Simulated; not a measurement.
# SnW: one candidate structure

Aim: relax SnW from this start, CoSn type (P6/mmm, No. 191), and see where it ends.

Computed with an electronic-structure code (DFT PBE, scalar-relativistic, plane waves, PAW, unless a step's input says otherwise).

### 1 The starting structure

It takes space group P6/mmm (No. 191, hexagonal). The conventional cell has a = 5.551 Å, b = 5.551 Å, c = 4.478 Å, α = 90.00°, β = 90.00°, γ = 120.00°. Around Sn (site symmetry mmm) lie 6 W at 2.75 to 2.78 Å and 4 Sn at 2.78 Å. W (site symmetry 6/mmm) has 6 Sn at 2.78 Å as nearest neighbours. W (site symmetry -6m2) has 6 Sn at 2.75 Å as nearest neighbours.

Structure file:

```
Sn W
1.0
     5.55056    0.00000    0.00000
    -2.77528    4.80692    0.00000
     0.00000    0.00000    4.47829
Sn W
3 3
Cartesian
  2.7753 0.0000 0.0000
  1.3876 2.4035 0.0000
  -1.3876 2.4035 0.0000
  0.0000 0.0000 0.0000
  0.0000 3.2046 2.2391
  2.7753 1.6023 2.2391
```

### 2 Quick check of gap, pressure and forces

input.yaml

```yaml
crystal:
  lattice:
    - [5.5505584721, 0.0, 0.0]
    - [-2.775279236, 4.806924642, 0.0]
    - [0.0, 0.0, 4.4782914945]
  atoms:
    - { symbol: Sn, position: [0.5, 0.0, 0.0] }
    - { symbol: Sn, position: [0.5, 0.5, 0.0] }
    - { symbol: Sn, position: [0.0, 0.5, 0.0] }
    - { symbol: W, position: [0.0, 0.0, 0.0] }
    - { symbol: W, position: [0.3333333333, 0.6666666667, 0.5] }
    - { symbol: W, position: [0.6666666667, 0.3333333333, 0.5] }
basis:
  ecutwfc: 420
kpoints:
  mp_grid: { grid: [6, 6, 4] }
hamiltonian:
  xc: pbe
scf:
  occupations: { method: gaussian, width: 0.1 }
  lower_state_search: "off"
output:
  forces: true
  stress: true
  eigenvalues: true
```

Started as:

```bash
dft run input.yaml --threads 1 --pin off --max-ram 2560MiB --backend cpu --events-out ev --progress --plain --runs-dir out
```

What it wrote (excerpt; [...] marks lines left out):

```text
Warning: RAYON_NUM_THREADS=1 ignored (pool sized by the plan → 1); use --threads N
[...]
Pseudopotentials: kind: paw
Pseudopotential: Sn, paw, valence charge 14, recommended cutoff 420 eV (normal), Sn.paw
Pseudopotential: W, paw, valence charge 14, recommended cutoff 420 eV (normal), W.paw
Functional definition: PBE
[...]
Crystal: 6 atoms, lattice volume = 119.486 Å³
Basis set: ecut = 420 eV, 2331 PW (Γ), exchange–correlation on 80×80×60 points (8 copies of the dense FFT grid, shifted against one another)
Bands: 51, of which v1, the nominal top of the filled ones, is band 42 counted from 1 (41 counted from 0)
Symmetry: 24 space group operations
Space group: P6/mmm (ITA 191), of the structure as read, at distance tolerance 4.9e-5 Å
k-points: 21 of 144
[...]
SCF iter   1: F=—  HF=-49216.567051 eV  |F-HF|=—  |Δ(HF+E_count)|=         —  Δρ=1.44e-2  dr2=4.46e-1  ethr=1.77e-3  ⟨swp⟩=7.0  Hψ=4041  notcnv=0
[...]
SCF iter   7: F=-49216.515905 eV  HF=-49216.515905 eV  |F-HF|=4.15e-9  |Δ(HF+E_count)|=   3.53e-7  Δρ=9.50e-6  dr2=9.41e-8  ethr=1.19e-10  ⟨swp⟩=9.7  Hψ=5553  notcnv=0
[...]
SCF converged after 7 iterations
Free energy (F): -49216.515905 eV
[...]
E sigma→0 (E₀):  -49216.495478 eV
Entropy (-TS):   -0.040853 eV (-6.809 meV/atom)
Fermi energy:    16.704958 eV
[...]
--- Forces (eV/Å), atoms counted from 1 ---
  atom   1  Sn    -0.00000000     0.00000000     0.00000000
  atom   2  Sn    -0.00000000    -0.00000000     0.00000000
  atom   3  Sn     0.00000000     0.00000000     0.00000000
  atom   4  W     -0.00000000     0.00000000     0.00000000
  atom   5  W      0.00000000     0.00000000     0.00000000
  atom   6  W     -0.00000000    -0.00000000     0.00000000
[...]
--- Stress (GPa, compression-positive) ---
       18.605209       0.000000       0.000000
        0.000000      18.605209       0.000000
        0.000000       0.000000       7.558634
  P = ⅓ Tr σ = 14.9230 GPa (149.230 kbar)
--- Band table (eV; the first three rows and the last of 21) ---
[...]
```

It took 3.6 s on 1 thread of Intel Xeon 6975P-C (Granite Rapids), shared host; peak memory 0.45 GiB.

The probe gives pressure 14.9 GPa, largest force 0.00 eV/Å, gap on this mesh none (metal). With stress or forces this large, a rough relaxation on a coarse mesh goes ahead of the careful one.

### 3 A loose first relaxation

input.yaml, as its differences from that of step 2:

```diff
@@ -25 +25,6 @@
   eigenvalues: true
+relax:
+  adjacent_minimum: "off"
+  f_tol: 0.04
+  max_steps: 70
+  cell: { stress_tol: 0.4 }
```

Started as:

```bash
dft run input.yaml --threads 1 --pin off --max-ram 2560MiB --backend cpu --events-out ev --progress --plain --runs-dir out
```

What it wrote:

```text
Warning: RAYON_NUM_THREADS=1 ignored (pool sized by the plan → 1); use --threads N
Engine: dft, x86_64-unknown-linux-gnu
Pseudopotentials: kind: paw
Pseudopotential: Sn, paw, valence charge 14, recommended cutoff 420 eV (normal), Sn.paw
Pseudopotential: W, paw, valence charge 14, recommended cutoff 420 eV (normal), W.paw
Functional definition: PBE
  parameter kappa = 0.804
  parameter beta = 0.06672455060314922
  exchange = pbe_x(kappa = kappa, mu = beta*pi^2/3)
  correlation = pbe_c(beta = beta)
Crystal: 6 atoms, lattice volume = 119.486 Å³
Basis set: ecut = 420 eV, 2331 PW (Γ), exchange–correlation on 80×80×60 points (8 copies of the dense FFT grid, shifted against one another)
Bands: 51, of which v1, the nominal top of the filled ones, is band 42 counted from 1 (41 counted from 0)
Symmetry: 24 space group operations
Space group: P6/mmm (ITA 191), of the structure as read, at distance tolerance 4.9e-5 Å
k-points: 21 of 144
Non-local potential: Sn, projectors of the file, l = 0: 2, l = 1: 2, l = 2: 2, l = 3: 2
Non-local potential: W, projectors of the file, l = 0: 3, l = 1: 2, l = 2: 2, l = 3: 1
PAW form: soft (Blöchl's): semilocal exchange-correlation on the pseudo side does not see the compensation charge
PAW one-centre angular grid: Sn, 590 points (default); XC on 64 Gauss nodes
PAW one-centre angular grid: W, 590 points (default); XC on 64 Gauss nodes
Initial density: superposition of atomic densities (neutral atoms: chi_scale 0, normalization atom), corrected by the library's trained network
Initial wavefunctions: pseudopotential atomic-orbital guess
Functional: x = pbe(κ = 0.804, μ = 0.2195149727645171), c = pbe(β = 0.06672455060314922)
SCF iter   1: F=—  HF=-49216.567049 eV  |F-HF|=—  |Δ(HF+E_count)|=         —  Δρ=1.44e-2  dr2=4.46e-1  ethr=1.77e-3  ⟨swp⟩=7.0  Hψ=4041  notcnv=0
preconditioner: auto → Kerker (q_TF=auto, 2.573 Å⁻¹)  [metal: Δε(μ)=0.029 eV  Ē_g=14.599 eV  σ=0.100 eV  W_gap=0.16  n_scr=26 (ndim 8)  ℏωp=26.3 eV  f_vac=0.000  D(μ)=7.57/eV (n_scr^D=70)]
SCF iter   2: F=—  HF=-49216.532145 eV  |F-HF|=—  |Δ(HF+E_count)|=   3.49e-2  Δρ=8.09e-3  dr2=1.44e-1  ethr=5.31e-4  ⟨swp⟩=1.0  Hψ=1239  notcnv=0
SCF iter   3: F=—  HF=-49216.516132 eV  |F-HF|=—  |Δ(HF+E_count)|=   1.60e-2  Δρ=1.00e-3  dr2=1.92e-3  ethr=1.71e-4  ⟨swp⟩=2.0  Hψ=1191  notcnv=0
SCF iter   4: F=—  HF=-49216.515981 eV  |F-HF|=—  |Δ(HF+E_count)|=   1.50e-4  Δρ=3.22e-4  dr2=3.29e-4  ethr=2.28e-6  ⟨swp⟩=2.0  Hψ=1311  notcnv=0
SCF iter   5: F=—  HF=-49216.515912 eV  |F-HF|=—  |Δ(HF+E_count)|=   6.95e-5  Δρ=1.10e-4  dr2=2.20e-5  ethr=3.92e-7  ⟨swp⟩=2.0  Hψ=1296  notcnv=0
SCF iter   6: F=—  HF=-49216.515904 eV  |F-HF|=—  |Δ(HF+E_count)|=   7.73e-6  Δρ=3.75e-5  dr2=2.18e-6  ethr=2.61e-8  ⟨swp⟩=3.0  Hψ=1899  notcnv=0  defer=3
SCF iter   7: F=-49216.515905 eV  HF=-49216.515905 eV  |F-HF|=4.35e-9  |Δ(HF+E_count)|=   3.54e-7  Δρ=9.50e-6  dr2=9.41e-8  ethr=1.19e-10  ⟨swp⟩=9.7  Hψ=5561  notcnv=0
SCF 1 converged in 7 iterations: F = -49216.515905 eV  dr2 = 9.41e-8
relax step   1: F+E_penalty+E_count = -49216.51590454 eV  Δ(F+E_penalty+E_count) = +0.000e0 eV  max|allowed force component| = 8.577e-18 eV/Å  Δτ_max = 0.0000 Å  P = +14.923 GPa  Ω = 119.486 Å³  (7 SCF iters, dr2 threshold 1.00e-7 eV, accepted)
Crystal: 6 atoms, lattice volume = 133.497 Å³
Basis set: ecut = 420 eV, 2595 PW (Γ), exchange–correlation on 80×80×60 points (8 copies of the dense FFT grid, shifted against one another)
Initial density: handed on by an earlier stage of this run
Initial wavefunctions: those handed on with the density
iter 1 solved again at ethr=6.66e-5 eV; its pass at ethr=3.10e-3 eV (dr2=5.60e-2 eV) is discarded
SCF iter   1: F=—  HF=-49217.135432 eV  |F-HF|=—  |Δ(HF+E_count)|=         —  Δρ=5.42e-3  dr2=5.54e-2  ethr=6.66e-5  ⟨swp⟩=1.0  Hψ=5607  notcnv=0
preconditioner: auto → Kerker (q_TF=auto, 2.526 Å⁻¹)  [metal: Δε(μ)=0.023 eV  Ē_g=14.093 eV  σ=0.100 eV  W_gap=0.13  n_scr=32 (ndim 8)  ℏωp=24.9 eV  f_vac=0.000  D(μ)=8.92/eV (n_scr^D=82)]
SCF iter   2: F=—  HF=-49217.127744 eV  |F-HF|=—  |Δ(HF+E_count)|=   7.69e-3  Δρ=3.24e-3  dr2=2.23e-2  ethr=6.60e-5  ⟨swp⟩=1.0  Hψ=1071  notcnv=0
SCF iter   3: F=—  HF=-49217.123154 eV  |F-HF|=—  |Δ(HF+E_count)|=   4.59e-3  Δρ=7.76e-4  dr2=1.87e-3  ethr=2.65e-5  ⟨swp⟩=2.0  Hψ=1229  notcnv=0
SCF iter   4: F=—  HF=-49217.122817 eV  |F-HF|=—  |Δ(HF+E_count)|=   3.38e-4  Δρ=3.09e-4  dr2=3.39e-4  ethr=2.23e-6  ⟨swp⟩=2.0  Hψ=1151  notcnv=0
SCF iter   5: F=—  HF=-49217.122768 eV  |F-HF|=—  |Δ(HF+E_count)|=   4.89e-5  Δρ=1.07e-4  dr2=2.67e-5  ethr=4.03e-7  ⟨swp⟩=2.0  Hψ=1291  notcnv=0
SCF iter   6: F=—  HF=-49217.122769 eV  |F-HF|=—  |Δ(HF+E_count)|=   9.00e-7  Δρ=2.74e-5  dr2=1.40e-6  ethr=3.18e-8  ⟨swp⟩=2.7  Hψ=1925  notcnv=0
SCF iter   7: F=-49217.122768 eV  HF=-49217.122768 eV  |F-HF|=1.06e-8  |Δ(HF+E_count)|=   1.12e-7  Δρ=6.76e-6  dr2=6.16e-8  ethr=7.14e-10  ⟨swp⟩=7.1  Hψ=4231  notcnv=0
SCF 2 converged in 7 iterations: F = -49217.122768 eV  dr2 = 6.16e-8
relax step   2: F+E_penalty+E_count = -49217.12276848 eV  Δ(F+E_penalty+E_count) = -6.069e-1 eV  max|allowed force component| = 1.600e-17 eV/Å  Δτ_max = 0.0000 Å  P = -2.003 GPa  Ω = 133.497 Å³  energy of the carried Pulay correction = -8.640e-3 eV  (7 SCF iters, dr2 threshold 6.00e-7 eV, accepted)
Crystal: 6 atoms, lattice volume = 131.916 Å³
Basis set: ecut = 420 eV, 2583 PW (Γ), exchange–correlation on 80×80×60 points (8 copies of the dense FFT grid, shifted against one another)
iter 1 solved again at ethr=1.38e-4 eV; its pass at ethr=3.10e-3 eV (dr2=1.16e-1 eV) is discarded
SCF iter   1: F=—  HF=-49217.179609 eV  |F-HF|=—  |Δ(HF+E_count)|=         —  Δρ=5.00e-3  dr2=1.16e-1  ethr=1.38e-4  ⟨swp⟩=1.0  Hψ=5298  notcnv=0
preconditioner: auto → Kerker (q_TF=auto, 2.531 Å⁻¹)  [metal: Δε(μ)=0.003 eV  Ē_g=14.084 eV  σ=0.100 eV  W_gap=0.01  n_scr=32 (ndim 8)  ℏωp=25.0 eV  f_vac=0.000  D(μ)=7.93/eV (n_scr^D=82)]
SCF iter   2: F=—  HF=-49217.174474 eV  |F-HF|=—  |Δ(HF+E_count)|=   5.13e-3  Δρ=2.27e-3  dr2=2.61e-2  ethr=1.38e-4  ⟨swp⟩=1.0  Hψ=1071  notcnv=0
SCF iter   3: F=—  HF=-49217.172856 eV  |F-HF|=—  |Δ(HF+E_count)|=   1.62e-3  Δρ=3.14e-4  dr2=2.08e-4  ethr=3.10e-5  ⟨swp⟩=1.0  Hψ=1071  notcnv=0
SCF iter   4: F=—  HF=-49217.172847 eV  |F-HF|=—  |Δ(HF+E_count)|=   8.18e-6  Δρ=8.27e-5  dr2=1.62e-5  ethr=2.48e-7  ⟨swp⟩=2.0  Hψ=1372  notcnv=0
SCF iter   5: F=—  HF=-49217.172847 eV  |F-HF|=—  |Δ(HF+E_count)|=   7.29e-7  Δρ=1.82e-5  dr2=1.15e-6  ethr=1.93e-8  ⟨swp⟩=1.8  Hψ=1113  notcnv=0
SCF iter   6: F=-49217.172846 eV  HF=-49217.172846 eV  |F-HF|=5.66e-8  |Δ(HF+E_count)|=   1.60e-7  Δρ=6.10e-6  dr2=1.04e-7  ethr=7.14e-10  ⟨swp⟩=6.9  Hψ=4215  notcnv=0
SCF 3 converged in 6 iterations: F = -49217.172846 eV  dr2 = 1.04e-7
relax step   3: F+E_penalty+E_count = -49217.17284639 eV  Δ(F+E_penalty+E_count) = -5.008e-2 eV  max|allowed force component| = 4.048e-18 eV/Å  Δτ_max = 0.0000 Å  P = -0.403 GPa  Ω = 131.916 Å³  energy of the carried Pulay correction = -7.771e-3 eV  (6 SCF iters, dr2 threshold 6.00e-7 eV, accepted)
Crystal: 6 atoms, lattice volume = 131.928 Å³
Basis set: ecut = 420 eV, 2571 PW (Γ), exchange–correlation on 80×80×60 points (8 copies of the dense FFT grid, shifted against one another)
iter 1 solved again at ethr=5.05e-5 eV; its pass at ethr=3.10e-3 eV (dr2=4.24e-2 eV) is discarded
SCF iter   1: F=—  HF=-49217.183437 eV  |F-HF|=—  |Δ(HF+E_count)|=         —  Δρ=3.02e-3  dr2=4.19e-2  ethr=5.05e-5  ⟨swp⟩=1.0  Hψ=4590  notcnv=0
preconditioner: auto → Kerker (q_TF=auto, 2.531 Å⁻¹)  [metal: Δε(μ)=0.027 eV  Ē_g=14.059 eV  σ=0.100 eV  W_gap=0.15  n_scr=32 (ndim 8)  ℏωp=25.0 eV  f_vac=0.000  D(μ)=7.56/eV (n_scr^D=70)]
SCF iter   2: F=—  HF=-49217.181540 eV  |F-HF|=—  |Δ(HF+E_count)|=   1.90e-3  Δρ=1.43e-3  dr2=9.88e-3  ethr=4.99e-5  ⟨swp⟩=1.0  Hψ=1071  notcnv=0
SCF iter   3: F=—  HF=-49217.180852 eV  |F-HF|=—  |Δ(HF+E_count)|=   6.88e-4  Δρ=1.98e-4  dr2=9.15e-5  ethr=1.18e-5  ⟨swp⟩=1.0  Hψ=1071  notcnv=0
SCF iter   4: F=—  HF=-49217.180831 eV  |F-HF|=—  |Δ(HF+E_count)|=   2.02e-5  Δρ=5.38e-5  dr2=6.44e-6  ethr=1.09e-7  ⟨swp⟩=2.0  Hψ=1369  notcnv=0
iter 5 did not close the SCF: its close was put off for the readings that it lacked (scf_convergence_deferred on its scf_iter line)
SCF iter   5: F=-49217.180831 eV  HF=-49217.180831 eV  |F-HF|=3.03e-7  |Δ(HF+E_count)|=   2.53e-7  Δρ=1.55e-5  dr2=4.02e-7  ethr=7.67e-9  ⟨swp⟩=2.0  Hψ=1586  notcnv=0
SCF iter   6: F=-49217.180831 eV  HF=-49217.180831 eV  |F-HF|=2.23e-9  |Δ(HF+E_count)|=   1.04e-7  Δρ=4.94e-6  dr2=3.89e-8  ethr=4.79e-10  ⟨swp⟩=3.9  Hψ=4197  notcnv=0
SCF 4 converged in 6 iterations: F = -49217.180831 eV  dr2 = 3.89e-8
relax step   4: F+E_penalty+E_count = -49217.18083107 eV  Δ(F+E_penalty+E_count) = -7.985e-3 eV  max|allowed force component| = 3.277e-18 eV/Å  Δτ_max = 0.0000 Å  P = -0.208 GPa  Ω = 131.928 Å³  energy of the carried Pulay correction = -7.818e-3 eV  (6 SCF iters, dr2 threshold 6.00e-7 eV, accepted)
Initial wavefunctions: pseudopotential atomic-orbital guess (no wavefunctions were taken with the density)
iter 1 solved again at ethr=2.15e-7 eV; its pass at ethr=3.10e-3 eV (dr2=1.81e-4 eV) is discarded
SCF iter   1: F=—  HF=-49217.187607 eV  |F-HF|=—  |Δ(HF+E_count)|=         —  Δρ=2.58e-4  dr2=6.76e-6  ethr=2.15e-7  ⟨swp⟩=3.7  Hψ=6909  notcnv=0
preconditioner: auto → Kerker (q_TF=auto, 2.531 Å⁻¹)  [metal: Δε(μ)=0.058 eV  Ē_g=14.052 eV  σ=0.100 eV  W_gap=0.30  n_scr=32 (ndim 8)  ℏωp=25.0 eV  f_vac=0.000  D(μ)=7.55/eV (n_scr^D=70)]
SCF iter   2: F=—  HF=-49217.187771 eV  |F-HF|=—  |Δ(HF+E_count)|=   1.64e-4  Δρ=1.33e-4  dr2=2.03e-6  ethr=8.05e-9  ⟨swp⟩=2.0  Hψ=1627  notcnv=0
SCF iter   3: F=—  HF=-49217.187831 eV  |F-HF|=—  |Δ(HF+E_count)|=   5.97e-5  Δρ=1.48e-5  dr2=8.25e-8  ethr=2.42e-9  ⟨swp⟩=2.9  Hψ=2041  notcnv=0
SCF iter   4: F=—  HF=-49217.187831 eV  |F-HF|=—  |Δ(HF+E_count)|=   4.15e-7  Δρ=2.16e-6  dr2=6.83e-9  ethr=9.83e-11  ⟨swp⟩=2.0  Hψ=1353  notcnv=0
iter 5 did not close the SCF: its close was put off for the readings that it lacked (scf_convergence_deferred on its scf_iter line)
SCF iter   5: F=-49217.187831 eV  HF=-49217.187831 eV  |F-HF|=1.02e-10  |Δ(HF+E_count)|=   7.33e-9  Δρ=3.57e-7  dr2=2.44e-10  ethr=8.14e-12  ⟨swp⟩=2.4  Hψ=1614  notcnv=0
SCF iter   6: F=-49217.187831 eV  HF=-49217.187831 eV  |F-HF|=2.18e-11  |Δ(HF+E_count)|=  1.46e-11  Δρ=9.96e-8  dr2=2.07e-11  ethr=1.00e-12  ⟨swp⟩=3.1  Hψ=2939  notcnv=0
SCF 5 converged in 6 iterations: F = -49217.187831 eV  dr2 = 2.07e-11
relax step   5: F+E_penalty+E_count = -49217.18783120 eV  Δ(F+E_penalty+E_count) = -7.000e-3 eV  max|allowed force component| = 2.120e-18 eV/Å  Δτ_max = 0.0000 Å  P = -0.233 GPa  Ω = 131.928 Å³  stress off target by 2.82e-1 GPa  SCF on the basis re-selected at this cell (its energy is not comparable with the rows above)  (6 SCF iters)
basis re-selected at this cell: Δ(F+E_penalty+E_count) = -7.000e-3 eV, ΔP = -0.025 GPa vs the last step (what re-selecting the basis moved, of the pressure what is left beyond the Pulay correction that the steps carried, after the strain that the cell walked since its last selection, with what the two solves' SCF thresholds leave and, on support functions, any second-order correction that the steps lacked; it is no measure of the basis error at this ecutwfc). This SCF's stress stands 2.82e-1 GPa from its target on what of the cell is left free (relax.cell.stress_tol is 4.00e-1 GPa) and its largest allowed force component is 2.12e-18 eV/Å (relax.f_tol is 4.00e-2 eV/Å): within both
SCF converged after 6 iterations
Free energy (F): -49217.187831 eV
Harris-Foulkes:  -49217.187831 eV  (|F-HF|=2.18e-11)
Internal energy: -49217.150083 eV  (E = F + TS)
E sigma→0 (E₀):  -49217.168957 eV
Entropy (-TS):   -0.037749 eV (-6.291 meV/atom)
Fermi energy:    14.734323 eV
--- Per-component energies (eV) ---
  E_band       = -655.435921
  E_kinetic    = 1914.068577
  E_local      = -5409.116547  (includes V_loc(G=0)·N_el)
  E_nonlocal   = -83.387592
  E_hartree    = 2690.805296
  E_xc         = -1940.619184
  E_vxc        = -995.668901  (∫ρ·V_xc dr)
  E_paw        = -38110.890966  (= ΣΔE_a)
  E_vpaw       = -1462.941685  (= ΣTr[D̂ρ^β])
  E_aug_tail   = -0.000177  (compensation charges beyond the density's cutoff)
  E_ewald      = -8278.009490
  E_smearing   = -0.037749  (= −TS)
  E_closure    = 0.000000  (closes the sum)
  Σ components = -49217.187831   (vs F -49217.187831, Δ=0.00e0)
--- Forces (eV/Å), atoms counted from 1 ---
  atom   1  Sn     0.00000000     0.00000000     0.00000000
  atom   2  Sn    -0.00000000    -0.00000000     0.00000000
  atom   3  Sn     0.00000000    -0.00000000     0.00000000
  atom   4  W      0.00000000     0.00000000     0.00000000
  atom   5  W      0.00000000     0.00000000     0.00000000
  atom   6  W     -0.00000000     0.00000000     0.00000000
  max |Σ_I F_I| component: 1.16e-18 eV/Å
--- Stress (GPa, compression-positive) ---
       -0.281611       0.000000       0.000000
       -0.000000      -0.281611       0.000000
        0.000000       0.000000      -0.136666
  P = ⅓ Tr σ = -0.2333 GPa (-2.333 kbar)
--- Band table (eV; the first three rows and the last of 21) ---
  k-point 0: bands = ["-59.3852", "-59.3374", "-59.3326", "-23.7540", "-23.7029", "-23.7029", "-23.6299", "-23.6299", "-23.5733", "-23.5733", "-23.4983", "-23.4903", "-7.2655", "-7.1532", "-7.1532", "-6.9879", "-6.8922", "-6.8688", "-6.8688", "-6.8060", "-6.8060", "-6.7196", "-6.7196", "-6.6720", "-6.6383", "-6.6383", "-6.5694", "2.8045", "7.7107", "8.2427", "8.2427", "10.7965", "10.7965", "11.5964", "11.7602", "11.7602", "12.4889", "13.8060", "13.8060", "13.9944", "13.9944", "14.2032", "14.4544", "15.3499", "15.3499", "15.4152", "15.4152", "16.3978", "16.3978", "17.0055", "19.8860"]
  k-point 1: bands = ["-59.3852", "-59.3373", "-59.3326", "-23.7552", "-23.7014", "-23.7014", "-23.6301", "-23.6301", "-23.5738", "-23.5738", "-23.5050", "-23.4889", "-7.2565", "-7.1526", "-7.1526", "-7.0294", "-6.8801", "-6.8567", "-6.8567", "-6.8085", "-6.8085", "-6.7205", "-6.7205", "-6.6729", "-6.6395", "-6.6395", "-6.5694", "3.2637", "8.0165", "8.0165", "8.4272", "9.6941", "10.7983", "10.7983", "12.0455", "12.0455", "12.7000", "13.1831", "13.1831", "14.3142", "14.3142", "14.7313", "15.1871", "15.3569", "15.3569", "15.9511", "15.9511", "16.0596", "16.4249", "16.4249", "17.7198"]
  k-point 2: bands = ["-59.3852", "-59.3373", "-59.3326", "-23.7565", "-23.6999", "-23.6999", "-23.6303", "-23.6303", "-23.5743", "-23.5743", "-23.5117", "-23.4875", "-7.2476", "-7.1520", "-7.1520", "-7.0702", "-6.8680", "-6.8450", "-6.8450", "-6.8111", "-6.8111", "-6.7210", "-6.7210", "-6.6739", "-6.6406", "-6.6406", "-6.5694", "3.9057", "7.8246", "7.8246", "8.1469", "9.5006", "10.7697", "10.7697", "12.2424", "12.2424", "12.8521", "12.8521", "13.2546", "13.9649", "14.8346", "14.8346", "15.0791", "15.3341", "15.6292", "15.6292", "15.8057", "15.8057", "16.4605", "16.4605", "17.5265"]
  k-point 20: bands = ["-59.3852", "-59.3350", "-59.3350", "-23.7579", "-23.7053", "-23.6652", "-23.6652", "-23.6235", "-23.5768", "-23.5768", "-23.4989", "-23.4989", "-7.0839", "-7.0241", "-7.0241", "-6.9378", "-6.9378", "-6.8638", "-6.8638", "-6.8093", "-6.7910", "-6.7744", "-6.7495", "-6.7495", "-6.7201", "-6.7201", "-6.7031", "5.3710", "5.3710", "6.6596", "9.5989", "9.5989", "11.0631", "11.0631", "12.1319", "12.4559", "12.9177", "13.5427", "13.7349", "13.7349", "13.9126", "13.9126", "14.0796", "14.0796", "15.2567", "15.9780", "16.0827", "16.0827", "17.2429", "17.6167", "17.6167"]
--- Relaxed structure (4 steps of the walk, 4 accepted, 1 SCFs on fresh bases) ---
  F+E_penalty+E_count = -49217.18783120 eV   max|allowed force component| = 2.120e-18 eV/Å   (the final SCF, on the basis selected at the relaxed cell)
  cell:  # Å, volume = 131.9280 Å³
    - [5.866279767449288, -3.0509423168202424e-11, 0.0]
    - [-2.933139883698222, 5.0803473043330065, 0.0]
    - [0.0, 0.0, 4.426706826142098]
  atoms:
    - { symbol: Sn, position: [0.5, -4.0389678347315804e-28, 0.0] }
    - { symbol: Sn, position: [0.5, 0.5000000000000001, 0.0] }
    - { symbol: Sn, position: [2.7755575615628914e-17, 0.5, 0.0] }
    - { symbol: W, position: [2.920536386314597e-34, -4.117867754794017e-35, 0.0] }
    - { symbol: W, position: [0.33333333333333337, 0.6666666666666669, 0.5] }
    - { symbol: W, position: [0.6666666666666667, 0.33333333333333337, 0.5] }
```

It took 19 s on 1 thread of Intel Xeon 6975P-C (Granite Rapids), shared host; peak memory 0.47 GiB.

Relaxation path:

| step | E - E(step 1) (eV/cell) | largest force component (eV/Å) | pressure (GPa) | volume (Å³) |
| --- | --- | --- | --- | --- |
| 1 | 0.0000 | 0.0000 | 14.92 | 119.49 |
| 2 | -0.6069 | 0.0000 | -2.00 | 133.50 |
| 3 | -0.6569 | 0.0000 | -0.40 | 131.92 |
| 4 | -0.6649 | 0.0000 | -0.21 | 131.93 |
| 5 | -0.6719 | 0.0000 | -0.23 | 131.93 |

Step 1 is the start. Step 5 repeats the geometry before it on a plane-wave basis chosen anew for that cell, so its energy need not be comparable with the rows above.

|  | before | after | change |
| --- | --- | --- | --- |
| a (Å) | 5.551 | 5.866 | +5.7 % |
| b (Å) | 5.551 | 5.866 | +5.7 % |
| c (Å) | 4.478 | 4.427 | -1.2 % |
| volume (Å³/atom) | 19.91 | 21.99 | +10.4 % |
| shortest distance (Å) | 2.753 | 2.787 | +1.2 % |
| space group (0.01 Å) | P6/mmm | P6/mmm | same |

Forces and stress were held to the start's 24 operations: a distortion of lower symmetry was not tested.

(Part 1 of 2 ends here.)
